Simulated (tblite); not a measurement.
# C3H9AsB2O: the cost of one run

Programs: tblite 0.8.0 and PySCF 2.14.0, with density-fitted response routines of our own. Each step states its level of theory. These are calculated values for one molecule in the gas phase, unless marked as measured. Atoms are numbered from 0 throughout.

**1. Starting geometry**

16 atoms, charge 0, multiplicity 1; geometry from: force field or distance geometry start.

Bonds of the start (Å): C0–C1 1.35, C1–B2 1.56, B2–O3 1.47, O3–B4 1.43, B4–As5 2.07, As5–C6 1.98, C6–C1 1.50, C0–H7 1.10, C0–H8 1.09, B2–H9 1.18, B4–H10 1.20, B4–H11 1.17, As5–H12 1.58, As5–H13 1.54, C6–H14 1.10, C6–H15 1.08.

**2. Geometry optimisation with GFN2-xTB**

Job settings and geometry (Å):

```
{"job": {"kind": "relax", "xc": "GFN2-xTB", "basis": "xTB"}, "charge": 0, "multiplicity": 1}
C      2.299700    -0.900900     0.548100
C      1.056800    -0.484000     0.230700
B     -0.207300    -1.017700     0.966100
O     -1.475500    -1.272500     0.263300
B     -2.169100    -0.116900    -0.209100
As    -0.828500     1.451100    -0.316600
C      0.841700     0.529100    -0.850500
H      3.153300    -0.472400    -0.006100
H      2.491900    -1.635700     1.333000
H     -0.022200    -1.671200     1.936000
H     -2.469300    -0.311700    -1.359500
H     -3.131400     0.199400     0.379600
H     -0.658700     2.045400     1.142200
H     -1.191100     2.513600    -1.375500
H      0.623900    -0.056700    -1.758300
H      1.678000     1.210100    -0.934800
```

On the command line:

```sh
> OMP_NUM_THREADS=1 python probes_run.py task.json out
```

This one command runs all jobs of the session in turn.

**Question.** How long does this first job take on 1 thread of Arm Neoverse N1, shared host, and how much memory does it need?

About 1.3 s, with a peak of 0.18 GiB.
